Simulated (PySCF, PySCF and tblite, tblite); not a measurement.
# C₆H₆F₃N: a path driven as pyramidal inversion, and NMR exchange, part 2 of 2

PySCF and tblite. Atoms count from 0.

## (10) Shieldings, start: OPBE/pcSseg-1

The job: settings as JSON, then the geometry in Å.

```
{"job": {"kind": "nmr", "xc": "OPBE", "basis": "pcSseg-1", "pop": false}, "charge": 0, "multiplicity": 1}
F      3.389295    -0.000090    -0.825424
C      2.099137    -0.118915    -0.540266
F      1.431425    -0.567635    -1.599371
C      1.533241     0.142114     0.631547
F      2.324847     0.592758     1.625254
C      0.068853     0.002639     0.994422
C     -0.711863     1.196878     0.497025
C     -1.578833     0.826700    -0.427648
C     -1.517706    -0.648896    -0.658824
N     -0.631379    -1.120963     0.401476
H      0.040058    -0.074849     2.091596
H     -0.518046     2.185597     0.868104
H     -2.256741     1.459647    -0.969616
H     -2.499794    -1.120841    -0.543777
H     -1.152887    -0.866661    -1.672098
H     -0.027206    -1.878539     0.116189
```

Standard output:

```text
coarse grid: 14560 points
cycle   1  E = -585.9211343293  dE =  1.495e+00  |g| = 8.292e-01  |ddm| = 3.821e+00
cycle   2  E = -585.6036602408  dE =  3.175e-01  |g| = 1.562e+00  |ddm| = 1.893e+00
cycle   3  E = -586.0401529975  dE = -4.365e-01  |g| = 1.926e-01  |ddm| = 1.324e+00
cycle   4  E = -586.0462633316  dE = -6.110e-03  |g| = 1.082e-01  |ddm| = 2.752e-01
cycle   5  E = -586.0485353268  dE = -2.272e-03  |g| = 3.780e-02  |ddm| = 1.242e-01
cycle   6  E = -586.0488205180  dE = -2.852e-04  |g| = 1.634e-02  |ddm| = 4.646e-02
cycle   7  E = -586.0488821244  dE = -6.161e-05  |g| = 5.071e-03  |ddm| = 1.686e-02
cycle   8  E = -586.0488879686  dE = -5.844e-06  |g| = 1.466e-03  |ddm| = 4.997e-03
final grid: 145288 points
cycle   9  E = -586.1113484165  dE = -2.338e-04  |g| = 2.476e-02  |ddm| = 7.982e-02
cycle  10  E = -586.1111762210  dE =  1.722e-04  |g| = 4.056e-02  |ddm| = 4.370e-02
cycle  11  E = -586.1114245967  dE = -2.484e-04  |g| = 6.991e-03  |ddm| = 3.083e-02
cycle  12  E = -586.1114361274  dE = -1.153e-05  |g| = 2.085e-03  |ddm| = 7.830e-03
cycle  13  E = -586.1114371536  dE = -1.026e-06  |g| = 5.146e-04  |ddm| = 2.100e-03
cycle  14  E = -586.1114372143  dE = -6.070e-08  |g| = 1.706e-04  |ddm| = 6.098e-04
cycle  15  E = -586.1114372196  dE = -5.323e-09  |g| = 4.938e-05  |ddm| = 1.874e-04
cycle  16  E = -586.1114372200  dE = -4.152e-10  |g| = 1.946e-05  |ddm| = 5.548e-05
converged SCF energy = -586.1114372200

GIAO shielding tensors (ppm)
atom      isotropic    diamagn.    paramagn.     s11        s22        s33       span
  0 F      258.378     467.943    -209.566    236.700    264.600    273.833     37.133
  1 C       25.792     250.894    -225.102    -19.422     39.248     57.551     76.973
  2 F      278.267     476.346    -198.080    252.570    282.751    299.478     46.908
  3 C       52.297     256.250    -203.953     26.104     43.981     86.806     60.702
  4 F      335.486     470.257    -134.772    276.179    356.339    373.939     97.759
  5 C      117.368     243.602    -126.234    103.858    111.517    136.728     32.870
  6 C       59.866     252.212    -192.346    -36.507     76.087    140.018    176.525
  7 C       58.487     253.873    -195.386    -36.057     67.607    143.912    179.969
  8 C      128.701     245.228    -116.527    104.020    125.311    156.770     52.750
  9 N      215.764     321.307    -105.543    150.512    219.027    277.752    127.240
 10 H       26.361      29.056      -2.695     22.016     25.545     31.521      9.505
 11 H       25.693      31.661      -5.968     23.850     26.143     27.086      3.236
 12 H       25.655      30.891      -5.236     24.517     25.033     27.415      2.898
 13 H       27.400      27.510      -0.110     22.464     25.481     34.257     11.793
 14 H       27.260      29.497      -2.236     23.027     26.483     32.270      9.243
 15 H       31.048      33.755      -2.707     24.030     30.052     39.062     15.032
```

It took 45 s on 1 thread of Arm Neoverse V1, shared host; peak memory 0.71 GiB.

In short: HOMO -5.09 eV, LUMO -0.89 eV; dipole 1.42 D.

## (11) Single-point energy, saddle of leg 1: OPBE/pcSseg-1

The job: settings as JSON, then the geometry in Å.

```
{"job": {"kind": "sp", "xc": "OPBE", "basis": "pcSseg-1", "pop": false}, "charge": 0, "multiplicity": 1}
F      3.430440     0.107253    -0.822916
C      2.132782     0.037786    -0.549705
F      1.434077    -0.129638    -1.664916
C      1.583348     0.112728     0.654989
F      2.391015     0.290947     1.720107
C      0.096456    -0.003497     0.962270
C     -0.664192     1.179599     0.414771
C     -1.551136     0.793170    -0.485218
C     -1.534782    -0.691385    -0.661470
N     -0.534675    -1.092560     0.290357
H      0.026949    -0.065879     2.062141
H     -0.452645     2.179930     0.743218
H     -2.219970     1.423032    -1.041891
H     -2.518207    -1.132305    -0.440742
H     -1.268012    -0.960740    -1.695247
H     -0.351446    -2.048442     0.514256
```

Standard output:

```text
coarse grid: 14560 points
cycle   1  E = -585.9181746116  dE =  1.535e+00  |g| = 8.295e-01  |ddm| = 3.848e+00
cycle   2  E = -585.6104125486  dE =  3.078e-01  |g| = 1.546e+00  |ddm| = 1.871e+00
cycle   3  E = -586.0370695723  dE = -4.267e-01  |g| = 1.890e-01  |ddm| = 1.316e+00
cycle   4  E = -586.0432577654  dE = -6.188e-03  |g| = 1.034e-01  |ddm| = 2.718e-01
cycle   5  E = -586.0453949587  dE = -2.137e-03  |g| = 3.564e-02  |ddm| = 1.198e-01
cycle   6  E = -586.0456515988  dE = -2.566e-04  |g| = 1.430e-02  |ddm| = 4.254e-02
cycle   7  E = -586.0456967788  dE = -4.518e-05  |g| = 5.211e-03  |ddm| = 1.542e-02
cycle   8  E = -586.0457029530  dE = -6.174e-06  |g| = 1.518e-03  |ddm| = 5.155e-03
final grid: 145288 points
cycle   9  E = -586.1086254073  dE = -2.272e-04  |g| = 2.490e-02  |ddm| = 8.094e-02
cycle  10  E = -586.1084360693  dE =  1.893e-04  |g| = 4.158e-02  |ddm| = 4.503e-02
cycle  11  E = -586.1087010251  dE = -2.650e-04  |g| = 7.505e-03  |ddm| = 3.245e-02
cycle  12  E = -586.1087147591  dE = -1.373e-05  |g| = 2.060e-03  |ddm| = 8.247e-03
cycle  13  E = -586.1087157497  dE = -9.906e-07  |g| = 4.874e-04  |ddm| = 2.037e-03
cycle  14  E = -586.1087158030  dE = -5.323e-08  |g| = 1.685e-04  |ddm| = 5.774e-04
cycle  15  E = -586.1087158082  dE = -5.273e-09  |g| = 5.156e-05  |ddm| = 1.926e-04
cycle  16  E = -586.1087158087  dE = -5.002e-10  |g| = 1.762e-05  |ddm| = 5.596e-05
converged SCF energy = -586.1087158087
```

Run time: 33 s. Hardware: 1 thread of Arm Neoverse V1, shared host; peak memory 0.49 GiB.

This run: HOMO -4.70 eV, LUMO -0.72 eV; dipole 2.06 D.

## (12) Shieldings, end: OPBE/pcSseg-1

The job: settings as JSON, then the geometry in Å.

```
{"job": {"kind": "nmr", "xc": "OPBE", "basis": "pcSseg-1", "pop": false}, "charge": 0, "multiplicity": 1}
F      3.409108     0.200574    -0.883503
C      2.115768     0.127369    -0.596745
F      1.396128     0.118775    -1.708746
C      1.594248     0.076771     0.621495
F      2.429792     0.110332     1.679113
C      0.119871    -0.028153     0.949215
C     -0.646862     1.153281     0.402744
C     -1.517359     0.755528    -0.506636
C     -1.460287    -0.729812    -0.688512
N     -0.468625    -1.189071     0.285083
H      0.060550    -0.085799     2.043729
H     -0.452050     2.152962     0.742390
H     -2.191030     1.370445    -1.073623
H     -2.438201    -1.197361    -0.537485
H     -1.120512    -0.977237    -1.701893
H     -0.860110    -1.843958     0.946700
```

Standard output:

```text
coarse grid: 14560 points
cycle   1  E = -585.9223358900  dE =  1.488e+00  |g| = 8.208e-01  |ddm| = 3.826e+00
cycle   2  E = -585.6415217928  dE =  2.808e-01  |g| = 1.501e+00  |ddm| = 1.858e+00
cycle   3  E = -586.0381385334  dE = -3.966e-01  |g| = 1.979e-01  |ddm| = 1.283e+00
cycle   4  E = -586.0449685949  dE = -6.830e-03  |g| = 1.044e-01  |ddm| = 2.835e-01
cycle   5  E = -586.0471826013  dE = -2.214e-03  |g| = 3.496e-02  |ddm| = 1.186e-01
cycle   6  E = -586.0474231259  dE = -2.405e-04  |g| = 1.425e-02  |ddm| = 3.968e-02
cycle   7  E = -586.0474674726  dE = -4.435e-05  |g| = 5.190e-03  |ddm| = 1.540e-02
cycle   8  E = -586.0474736892  dE = -6.217e-06  |g| = 1.481e-03  |ddm| = 5.280e-03
final grid: 145288 points
cycle   9  E = -586.1100868168  dE = -2.414e-04  |g| = 2.431e-02  |ddm| = 8.298e-02
cycle  10  E = -586.1099129294  dE =  1.739e-04  |g| = 4.020e-02  |ddm| = 4.349e-02
cycle  11  E = -586.1101599607  dE = -2.470e-04  |g| = 7.113e-03  |ddm| = 3.103e-02
cycle  12  E = -586.1101721391  dE = -1.218e-05  |g| = 2.010e-03  |ddm| = 7.670e-03
cycle  13  E = -586.1101730789  dE = -9.398e-07  |g| = 5.189e-04  |ddm| = 2.025e-03
cycle  14  E = -586.1101731401  dE = -6.128e-08  |g| = 1.708e-04  |ddm| = 6.010e-04
cycle  15  E = -586.1101731456  dE = -5.467e-09  |g| = 5.270e-05  |ddm| = 1.990e-04
cycle  16  E = -586.1101731461  dE = -5.125e-10  |g| = 1.893e-05  |ddm| = 5.781e-05
converged SCF energy = -586.1101731461

GIAO shielding tensors (ppm)
atom      isotropic    diamagn.    paramagn.     s11        s22        s33       span
  0 F      259.545     467.440    -207.895    237.236    263.805    277.594     40.358
  1 C       26.388     250.202    -223.814    -18.566     39.731     58.000     76.566
  2 F      274.200     475.474    -201.274    255.486    274.427    292.687     37.201
  3 C       50.210     254.389    -204.180     25.852     38.271     86.506     60.654
  4 F      333.564     469.172    -135.608    279.683    358.979    362.028     82.345
  5 C      116.419     245.173    -128.754     92.200    122.135    134.920     42.720
  6 C       61.718     251.748    -190.030    -32.760     79.299    138.614    171.374
  7 C       57.210     253.914    -196.704    -38.350     67.185    142.795    181.144
  8 C      127.290     243.993    -116.703     95.391    129.528    156.951     61.560
  9 N      215.048     317.661    -102.612    161.645    225.882    257.618     95.973
 10 H       26.494      30.309      -3.815     23.194     25.401     30.886      7.692
 11 H       25.777      31.964      -6.186     23.833     26.229     27.271      3.438
 12 H       25.598      31.038      -5.440     24.297     24.981     27.515      3.218
 13 H       27.438      28.196      -0.757     23.109     25.599     33.607     10.498
 14 H       27.306      28.491      -1.185     23.038     25.922     32.958      9.920
 15 H       30.217      32.381      -2.164     20.781     29.230     40.639     19.858
```

It took 45 s on 1 thread of Arm Neoverse V1, shared host; peak memory 0.71 GiB.

This run: HOMO -5.15 eV, LUMO -0.76 eV; dipole 2.83 D.

## (13) Second level: OPBE/pcSseg-1 + D3(BJ)

The job: settings as JSON, then the geometry in Å.

```
{"job": {"smiles": "FC(F)=C(F)C1C=CCN1", "charge": 0, "mult": 1, "motion": "inversion", "what": "nitrogen in a ring", "atoms": [9], "drives": [{"terms": [["t", [15, 8, 5, 9], 0.3333333333333333], ["t", [8, 5, 15, 9], 0.3333333333333333], ["t", [5, 15, 8, 9], 0.3333333333333333]], "neg": true, "n": 8}], "study": "path", "level": {"kind": "nmr", "xc": "OPBE", "basis": "pcSseg-1", "wide": true}, "fields": [270, 800, 900], "first": 4, "seed": 575, "kind": "pathvar"}, "charge": 0, "multiplicity": 1}
F      3.389295    -0.000090    -0.825424
C      2.099137    -0.118915    -0.540266
F      1.431425    -0.567635    -1.599371
C      1.533241     0.142114     0.631547
F      2.324847     0.592758     1.625254
C      0.068853     0.002639     0.994422
C     -0.711863     1.196878     0.497025
C     -1.578833     0.826700    -0.427648
C     -1.517706    -0.648896    -0.658824
N     -0.631379    -1.120963     0.401476
H      0.040058    -0.074849     2.091596
H     -0.518046     2.185597     0.868104
H     -2.256741     1.459647    -0.969616
H     -2.499794    -1.120841    -0.543777
H     -1.152887    -0.866661    -1.672098
H     -0.027206    -1.878539     0.116189
```

Standard output:

```text
stationary points (kcal/mol above the start)
  n  kind          group   xTB      DFT    lowest mode
  0  minimum      C1       0.00     0.00      19.1
  1  saddle       C1       3.16     2.40    -502.6
  2  minimum      C1       0.83     1.07      29.6

GFN2-xTB energies: T/K, barrier G, reaction G (kcal/mol), k forward, k back (1/s)
 150.00     2.16     0.85   2.21e+09   3.77e+10
 200.00     2.17     0.85   1.76e+10   1.48e+11
 250.00     2.19     0.85   6.33e+10   3.52e+11
 298.15     2.22     0.86   1.47e+11   6.32e+11
 350.00     2.25     0.88   2.86e+11   1.01e+12
 400.00     2.30     0.89   4.64e+11   1.43e+12
 500.00     2.41     0.94   9.21e+11   2.37e+12

PBE0/pcSseg-1 + D3(BJ) energies: T/K, barrier G, reaction G (kcal/mol), k forward, k back (1/s)
 150.00     0.91     0.74   1.46e+11   1.73e+12
 200.00     0.92     0.74   4.08e+11   2.61e+12
 250.00     0.94     0.74   7.83e+11    3.5e+12
 298.15     0.97     0.75   1.22e+12   4.34e+12
 350.00     1.00     0.77   1.73e+12   5.21e+12
 400.00     1.05     0.79   2.23e+12   6.01e+12
 500.00     1.16     0.83   3.24e+12   7.47e+12

OPBE/pcSseg-1 + D3(BJ) energies: T/K, barrier G, reaction G (kcal/mol), k forward, k back (1/s)
 150.00     1.40     1.08   2.84e+10   1.07e+12
 200.00     1.41     1.08   1.19e+11   1.82e+12
 250.00     1.43     1.09   2.93e+11   2.62e+12
 298.15     1.46     1.10   5.33e+11    3.4e+12
 350.00     1.49     1.11   8.55e+11   4.23e+12
 400.00     1.54     1.13   1.21e+12   5.01e+12
 500.00     1.65     1.17   1.98e+12   6.46e+12
```

It took 3.8 min on 1 thread of Arm Neoverse V1, shared host; peak memory 1 GiB. This counts the runs that the step sums up.

Barriers by level (kcal/mol; entropies in cal/(mol K)). Zero-point and thermal terms come from xTB in every row. ΔG‡ leaves symmetry out; the rate counts one path; effective ΔG‡, where given, is the barrier that would give that rate by Eyring's equation alone:

```tsv
level	ΔE‡	with zero-point	ΔH‡	ΔS‡	ΔG‡ (298 K)	ΔE of reaction	k at 298 K (1/s)	effective ΔG‡
GFN2-xTB	3.16	2.16	2.09	-0.4	2.22	0.83	1.5e+11	2.22
PBE0/pcSseg-1 + D3(BJ)	1.91	0.91	0.84	-0.4	0.97	0.73	1.2e+12	0.97
OPBE/pcSseg-1 + D3(BJ)	2.40	1.40	1.33	-0.4	1.46	1.07	5.3e+11	1.46
```

## (14) What came out

This closing draws on all 2 parts.

```
                        quantity                             value
barrier (PBE0/pcSseg-1 + D3(BJ))  ΔE‡ 1.9, ΔG‡(298 K) 1.0 kcal/mol
              barrier (GFN2-xTB)                  ΔE‡ 3.2 kcal/mol
                   rate at 298 K                       1.2e+12 s⁻¹
                 end of the path       0.7 kcal/mol from the start
```

**Reading.** DFT puts the top 1.9 kcal/mol above the start (xTB: 3.2); the rate from the DFT barrier is 1.2e+12 s⁻¹ at 298 K. An error of 1.4 kcal/mol changes that rate tenfold. OPBE/pcSseg-1 + D3(BJ) moves the barrier from 1.9 to 2.4 kcal/mol.
